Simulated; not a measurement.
# Na started in the widest void in zincblende ZnSe, 65 atoms, charge +1

How high is the barrier for this jump? The start is relaxed, a band joins it to the far end, and PBEsol and HSE06 are the levels used.

Program: an electronic-structure code, PAW, plane waves. These are calculated values, not measurements.

**1. The system as built**

65 atoms (32 Zn, 32 Se, 1 Na); a = 11.267 Å, b = 11.267 Å, c = 11.267 Å, α = 90.00°, β = 90.00°, γ = 90.00°. All atoms were shaken off their sites by about 0.02 Å along each axis; atoms next to an added one may be pushed further to make room. Defect site 1: (0.500, 0.500, 0.750).

The runs, in order: (2) PBEsol relaxation at the single k point (¼, ¼, ¼), on 1 × NVIDIA GB200 with 8 threads of Arm Neoverse-V2; (3) HSE06 single point at the single k point (¼, ¼, ¼), on 1 × NVIDIA GB200 with 8 threads of Arm Neoverse-V2; (4) PBEsol band at the single k point (¼, ¼, ¼), on 1 × NVIDIA GB200 with 8 threads of Arm Neoverse-V2; (5) HSE06 single point at the single k point (¼, ¼, ¼), on 1 × NVIDIA GB200 with 8 threads of Arm Neoverse-V2.

**2. Relaxing the atoms with PBEsol**

File in.yaml:

```yaml
crystal:
  lattice:
    - [11.266746, 0.000000, 0.000000]
    - [0.000000, 11.266746, 0.000000]
    - [0.000000, 0.000000, 11.266746]
  atoms:
    - { symbol: Zn, position: [0.001599, 0.002035, 0.997334] }
    - { symbol: Zn, position: [0.999287, 0.001408, 0.501532] }
    - { symbol: Zn, position: [0.000689, 0.499258, 0.997883] }
    - { symbol: Zn, position: [0.999424, 0.498844, 0.502561] }
    - { symbol: Zn, position: [0.501297, 0.001277, 0.002463] }
    - { symbol: Zn, position: [0.496291, 0.999528, 0.497373] }
    - { symbol: Zn, position: [0.500513, 0.499543, 0.000692] }
    - { symbol: Zn, position: [0.500419, 0.501178, 0.500022] }
    - { symbol: Zn, position: [0.250750, 0.251228, 0.000301] }
    - { symbol: Zn, position: [0.253029, 0.248618, 0.501039] }
    - { symbol: Zn, position: [0.248735, 0.750194, 0.999730] }
    - { symbol: Zn, position: [0.247721, 0.750897, 0.498526] }
    - { symbol: Zn, position: [0.750459, 0.247743, 0.999232] }
    - { symbol: Zn, position: [0.746825, 0.254321, 0.500185] }
    - { symbol: Zn, position: [0.752401, 0.746889, 0.000315] }
    - { symbol: Zn, position: [0.750474, 0.750033, 0.500367] }
    - { symbol: Zn, position: [0.251266, 0.998374, 0.250389] }
    - { symbol: Zn, position: [0.250968, 0.998712, 0.747970] }
    - { symbol: Zn, position: [0.253548, 0.501246, 0.251777] }
    - { symbol: Zn, position: [0.250298, 0.499614, 0.751917] }
    - { symbol: Zn, position: [0.749788, 0.998976, 0.252205] }
    - { symbol: Zn, position: [0.748373, 0.000714, 0.749941] }
    - { symbol: Zn, position: [0.751144, 0.499684, 0.249878] }
    - { symbol: Zn, position: [0.752032, 0.499615, 0.748048] }
    - { symbol: Zn, position: [0.002776, 0.247680, 0.250036] }
    - { symbol: Zn, position: [0.998625, 0.247433, 0.751256] }
    - { symbol: Zn, position: [0.001419, 0.748242, 0.253748] }
    - { symbol: Zn, position: [0.000880, 0.748090, 0.748430] }
    - { symbol: Zn, position: [0.500412, 0.251096, 0.253279] }
    - { symbol: Zn, position: [0.500899, 0.252874, 0.749846] }
    - { symbol: Zn, position: [0.503133, 0.747314, 0.251110] }
    - { symbol: Zn, position: [0.501359, 0.750993, 0.753098] }
    - { symbol: Se, position: [0.125260, 0.124467, 0.124784] }
    - { symbol: Se, position: [0.121485, 0.125469, 0.624477] }
    - { symbol: Se, position: [0.124505, 0.620857, 0.127001] }
    - { symbol: Se, position: [0.129710, 0.624035, 0.620761] }
    - { symbol: Se, position: [0.627933, 0.123776, 0.123210] }
    - { symbol: Se, position: [0.627866, 0.124397, 0.623321] }
    - { symbol: Se, position: [0.626771, 0.625401, 0.126700] }
    - { symbol: Se, position: [0.628474, 0.625735, 0.625016] }
    - { symbol: Se, position: [0.373523, 0.372321, 0.124617] }
    - { symbol: Se, position: [0.371369, 0.374066, 0.627390] }
    - { symbol: Se, position: [0.372477, 0.876797, 0.124120] }
    - { symbol: Se, position: [0.370483, 0.875429, 0.625734] }
    - { symbol: Se, position: [0.874720, 0.376906, 0.124826] }
    - { symbol: Se, position: [0.877124, 0.373987, 0.623687] }
    - { symbol: Se, position: [0.875653, 0.875923, 0.125310] }
    - { symbol: Se, position: [0.873027, 0.873203, 0.626527] }
    - { symbol: Se, position: [0.374253, 0.126437, 0.374715] }
    - { symbol: Se, position: [0.375049, 0.125432, 0.876898] }
    - { symbol: Se, position: [0.376519, 0.622048, 0.371809] }
    - { symbol: Se, position: [0.374341, 0.622904, 0.873959] }
    - { symbol: Se, position: [0.873842, 0.122751, 0.375989] }
    - { symbol: Se, position: [0.874179, 0.124124, 0.877694] }
    - { symbol: Se, position: [0.877617, 0.627124, 0.376952] }
    - { symbol: Se, position: [0.876350, 0.624928, 0.873794] }
    - { symbol: Se, position: [0.127306, 0.373877, 0.374495] }
    - { symbol: Se, position: [0.124768, 0.373074, 0.874597] }
    - { symbol: Se, position: [0.127007, 0.873823, 0.375820] }
    - { symbol: Se, position: [0.127346, 0.872436, 0.875040] }
    - { symbol: Se, position: [0.624252, 0.374420, 0.373875] }
    - { symbol: Se, position: [0.624687, 0.375275, 0.877525] }
    - { symbol: Se, position: [0.625383, 0.874994, 0.373650] }
    - { symbol: Se, position: [0.623788, 0.875852, 0.876145] }
    - { symbol: Na, position: [0.498272, 0.498502, 0.750447] }
  symmetry: { detect: false }
kpoints:
  mp_grid: { grid: [1, 1, 1], shift: [0.25, 0.25, 0.25] }
hamiltonian:
  xc: pbesol
total_charge: 1
scf:
  occupations: { method: fermi_dirac, width: 0.01 }
relax:
  f_tol: 0.03
  max_steps: 80
  escape_saddle: false
  adjacent_minimum: "off"
output:
  forces: true
  eigenvalues: true
  populations: true
  charged_corrections: { epsilon: 8.6 }
```

Run with:

```bash
$ dft run in.yaml --threads 8 --pin off --max-ram 118750MiB --runs-dir r --events-out ev --progress --plain --backend cuda --devices 0, --max-vram 170GiB
```

Further steps of the session: HSE06 single point; Nudged elastic band for the jump; HSE06 on the same atoms.

**Question.** What will these runs give? Wanted: for each run, top filled to lowest empty.

The runs gave:

```
                   level         time  top filled to lowest empty (eV)
      PBEsol, relaxation  4.5 s (GPU)                             2.38
                   HSE06   41 s (GPU)                             3.59
HSE06, at the band's top   42 s (GPU)                             3.56
```

```
                   quantity                             value
                 relaxation  4 recorded steps, 0.88 eV gained
              largest shift                     0.16 Å (Zn10)
barrier forwards, backwards                     0.60, 0.90 eV
                       jump                      Na by 2.44 Å
            band iterations                                 4
    top less start by HSE06                           0.66 eV
```

The relaxation lowers the energy by 0.88 eV; the largest shift is 0.16 Å (Zn10). Part of this undoes the random shake of the start. The PBEsol barrier is 0.60 eV forwards and 0.90 eV back, about 23 times kT at 300 K, without charge corrections. The cell's size and k points aren't converged for it. The top is a first-order saddle. On the same two geometries HSE06 gives 0.66 eV. At the same k points, PBEsol gives a spacing 1.20 eV smaller than the 3.59 eV of HSE06. In a defect cell this spacing can involve defect levels, so it need not be the gap. Spin–orbit coupling is left out, which matters for the band edges of the heavier elements here.
